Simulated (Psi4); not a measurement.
# HfHCl3O (SMILES Cl[Hf](Cl)(Cl)O): TPSS/def2-SVP (core potential)

What is the energy change on altering one bond length of HfHCl3O at TPSS/def2-SVP (core potential)? 

Program for the calculation: Psi4 1.11.

19 further runs of the same task are left out: 19 that didn't finish. Runs told in other sessions of the task aren't counted.

### 1 The molecule

HfHCl3O: 6 atoms, total charge 0, spin state singlet. As SMILES, `Cl[Hf](Cl)(Cl)O`. The coordinates come from a PBE0-D4/def2-TZVP relaxation.

Bond lengths: Cl1–Hf2 2.337 Å, Hf2–Cl3 2.337 Å, Hf2–Cl4 2.337 Å, Hf2–O5 1.881 Å, O5–H6 0.953 Å. Angles: Cl1–Hf2–Cl3 109.7°, Cl1–Hf2–Cl4 109.7°, Cl1–Hf2–O5 109.2°, Cl3–Hf2–Cl4 109.7°, Cl3–Hf2–O5 109.2°, Cl4–Hf2–O5 109.2°, Hf2–O5–H6 179.9°.

### 2 Energy and forces at TPSS/def2-SVP (core potential)

Contents of cl3hhfo.in:

```
memory 2200 mb

molecule {
  Cl     1.65683628    -0.19095682    -4.41545847
  Hf    -0.04318024    -0.66236790    -0.36719268
  Cl    -4.27527859    -1.88849780    -0.66089392
  Cl     2.24119629    -3.71348191     1.86277863
  O      0.15885038     2.44150726     1.35514150
  H      0.26157589     4.01381608     2.22560605
  units bohr
  symmetry c1
}

set globals {
  basis                def2-SVP
  reference            rks
  puream               true
  e_convergence        1e-09
  d_convergence        1e-08
  scf_type             pk
  dft_radial_points    99
  dft_spherical_points 590
}

gradient("tpss")
print_variables()
```

Started as:

```console
$ psi4 -i cl3hhfo.in -o cl3hhfo.out -n 1
```

cl3hhfo.out (excerpt; [...] marks lines left out):

```text
[...]
    !!!  WARNING: ECP capability is in beta. Please check occupations closely.  !!!
[...]
  Running in c1 symmetry.
[...]
  Nuclear repulsion =  361.304237010780241
[...]
  Multiplicity = 1
[...]
  Nalpha       = 36
  Nbeta        = 36
[...]
    Number of basis functions: 105
[...]
   @RKS iter   1: -1504.07635416586049   -2.87778e-01   7.87531e-03 ADIIS/DIIS
[...]
   @RKS iter  13: -1504.34895702647259   -1.59162e-12   7.12402e-10 DIIS
[...]
    Orbital Energies [Eh]
    ---------------------
    Doubly Occupied:
       1A   -100.971609     2A   -100.971583     3A   -100.971577
       4A    -18.935689     5A     -9.245976     6A     -9.245961
       7A     -9.245955     8A     -7.027418     9A     -7.027405
      10A     -7.027399    11A     -7.025090    12A     -7.025084
      13A     -7.025064    14A     -7.024779    15A     -7.024775
      16A     -7.024770    17A     -2.432712    18A     -1.315751
      19A     -1.306777    20A     -1.306776    21A     -0.926419
      22A     -0.756908    23A     -0.748129    24A     -0.748124
      25A     -0.502557    26A     -0.360663    27A     -0.352137
      28A     -0.352136    29A     -0.337876    30A     -0.337873
      31A     -0.315914    32A     -0.315911    33A     -0.313311
      34A     -0.298077    35A     -0.298075    36A     -0.294671
[...]
  @RKS Final Energy: -1504.34895702647259
   => Energetics <=
    Nuclear Repulsion Energy =            361.3042370107802412
    One-Electron Energy =               -2810.4656486715557548
    Two-Electron Energy =                1044.6382819823695627
    DFT Exchange-Correlation Energy =     -99.8258273480664258
    Empirical Dispersion Energy =           0.0000000000000000
    VV10 Nonlocal Energy =                  0.0000000000000000
    Total Energy =                      -1504.3489570264725899
[...]
 Multipole Moments:
 ------------------------------------------------------------------------------------
     Multipole            Electronic (a.u.)      Nuclear  (a.u.)        Total (a.u.)
 ------------------------------------------------------------------------------------
 L = 1.  Multiply by 2.5417464519 to convert [e a0] to [Debye]
 Dipole X            :          1.1370064           -1.0679408            0.0690656
 Dipole Y            :         17.4731389          -16.4137510            1.0593880
 Dipole Z            :          9.6978265           -9.1107516            0.5870748
 Magnitude           :                                                    1.2131487
[...]
  -Total Gradient:
     Atom            X                  Y                   Z
    ------   -----------------  -----------------  -----------------
       1       -0.003282330866    -0.001264380268     0.007642096653
       2        0.000265931219     0.004134398114     0.002298106255
       3        0.008183454942     0.002047486961     0.000363398312
       4       -0.004457052110     0.005596056177    -0.004487085031
       5        0.000097963252     0.001499004541     0.000825868678
       6       -0.000791550809    -0.012138950231    -0.006729026839
[...]
```

Wall time 30 s (1 thread of Intel Xeon 6975P-C (Granite Rapids), shared host); peak memory 1 GiB.

### 3 The distorted shape: the energy at TPSS/def2-SVP (core potential)

Contents of cl3hhfo.dat:

```
memory 2200 MB

molecule {
  0 1
  Cl     1.011720    -0.063626    -2.657942
  Hf    -0.022850    -0.350510    -0.194310
  Cl    -2.262380    -0.999350    -0.349730
  Cl     1.185990    -1.965090     0.985740
  O      0.084060     1.291990     0.717110
  H      0.138420     2.124020     1.177740
  symmetry c1
  no_reorient
  no_com
}

set puream true
set e_convergence 1e-09
set d_convergence 1e-08
set scf_type pk
set dft_radial_points 99
set dft_spherical_points 590

e, wfn = energy('tpss/def2-SVP', return_wfn=True)
oeprop(wfn, 'MAYER_INDICES', 'LOWDIN_CHARGES', 'DIPOLE')
print_variables()
```

Started as:

```console
$ psi4 cl3hhfo.dat cl3hhfo.out -n 1
```

cl3hhfo.out (excerpt; [...] marks lines left out):

```text
[...]
  Running in c1 symmetry.
[...]
  Nuclear repulsion =  347.778877712656765
[...]
  Multiplicity = 1
[...]
  Nalpha       = 36
  Nbeta        = 36
[...]
    Number of basis functions: 105
[...]
   @RKS iter   1: -1504.04028669846571   -3.93430e-01   8.03358e-03 DIIS/ADIIS
[...]
   @RKS iter  13: -1504.33009497379021   -2.00089e-11   6.84578e-09 DIIS
[...]
    Orbital Energies [Eh]
    ---------------------
    Doubly Occupied:
       1A   -100.984414     2A   -100.984396     3A   -100.944042
       4A    -18.949741     5A     -9.258666     6A     -9.258655
       7A     -9.213908     8A     -7.040160     9A     -7.040151
      10A     -7.037830    11A     -7.037818    12A     -7.037409
      13A     -7.037401    14A     -6.996862    15A     -6.992870
      16A     -6.992622    17A     -2.455467    18A     -1.336299
      19A     -1.327733    20A     -1.324441    21A     -0.939676
      22A     -0.766064    23A     -0.760124    24A     -0.708333
      25A     -0.516151    26A     -0.368887    27A     -0.364996
      28A     -0.354689    29A     -0.346332    30A     -0.332277
      31A     -0.319345    32A     -0.317701    33A     -0.308646
      34A     -0.304391    35A     -0.265622    36A     -0.265124
[...]
  @RKS Final Energy: -1504.33009497379021
   => Energetics <=
    Nuclear Repulsion Energy =            347.7788777126567652
    One-Electron Energy =               -2783.3246987502457159
    Two-Electron Energy =                1030.9733028958410159
    DFT Exchange-Correlation Energy =     -99.7575768320421901
    Empirical Dispersion Energy =           0.0000000000000000
    VV10 Nonlocal Energy =                  0.0000000000000000
    Total Energy =                      -1504.3300949737902101
[...]
 Multipole Moments:
 ------------------------------------------------------------------------------------
     Multipole            Electronic (a.u.)      Nuclear  (a.u.)        Total (a.u.)
 ------------------------------------------------------------------------------------
 L = 1.  Multiply by 2.5417464519 to convert [e a0] to [Debye]
 Dipole X            :          0.8567183           -1.0633300           -0.2066117
 Dipole Y            :         82.6392132          -81.6802030            0.9590102
 Dipole Z            :         57.5211718          -56.2948355            1.2263363
 Magnitude           :                                                    1.5704425
[...]
```

Wall time 23 s (1 thread of Intel Xeon 6975P-C (Granite Rapids), shared host); peak memory 1 GiB.

### 4 Outcome

Level: TPSS/def2-SVP (core potential).

| quantity | value |
| --- | --- |
| first shape: total energy | -1504.34896 Eh |
| first shape: dipole moment | 3.08 D |
| first shape: HOMO energy | -8.02 eV |
| first shape: LUMO energy | -2.08 eV |
| first shape: HOMO–LUMO gap | 5.94 eV |
| first shape: largest force on an atom | 0.715 eV/Å |
| distorted shape: total energy | -1504.33009 Eh |
| distorted shape: dipole moment | 3.99 D |
| distorted shape: HOMO energy | -7.21 eV |
| distorted shape: LUMO energy | -2.63 eV |
| distorted shape: HOMO–LUMO gap | 4.58 eV |
| energy change with the Cl1–Hf2 bond stretched from 2.337 to 2.687 Å | 0.513 eV |

With the Cl1–Hf2 bond stretched from 2.337 to 2.687 Å the energy rises by 0.51 eV (49.5 kJ/mol). The first shape isn't relaxed at this level, so the change isn't measured from a minimum. The largest force (first shape) is 0.71 eV/Å: the shape isn't a stationary point for this species at this level.
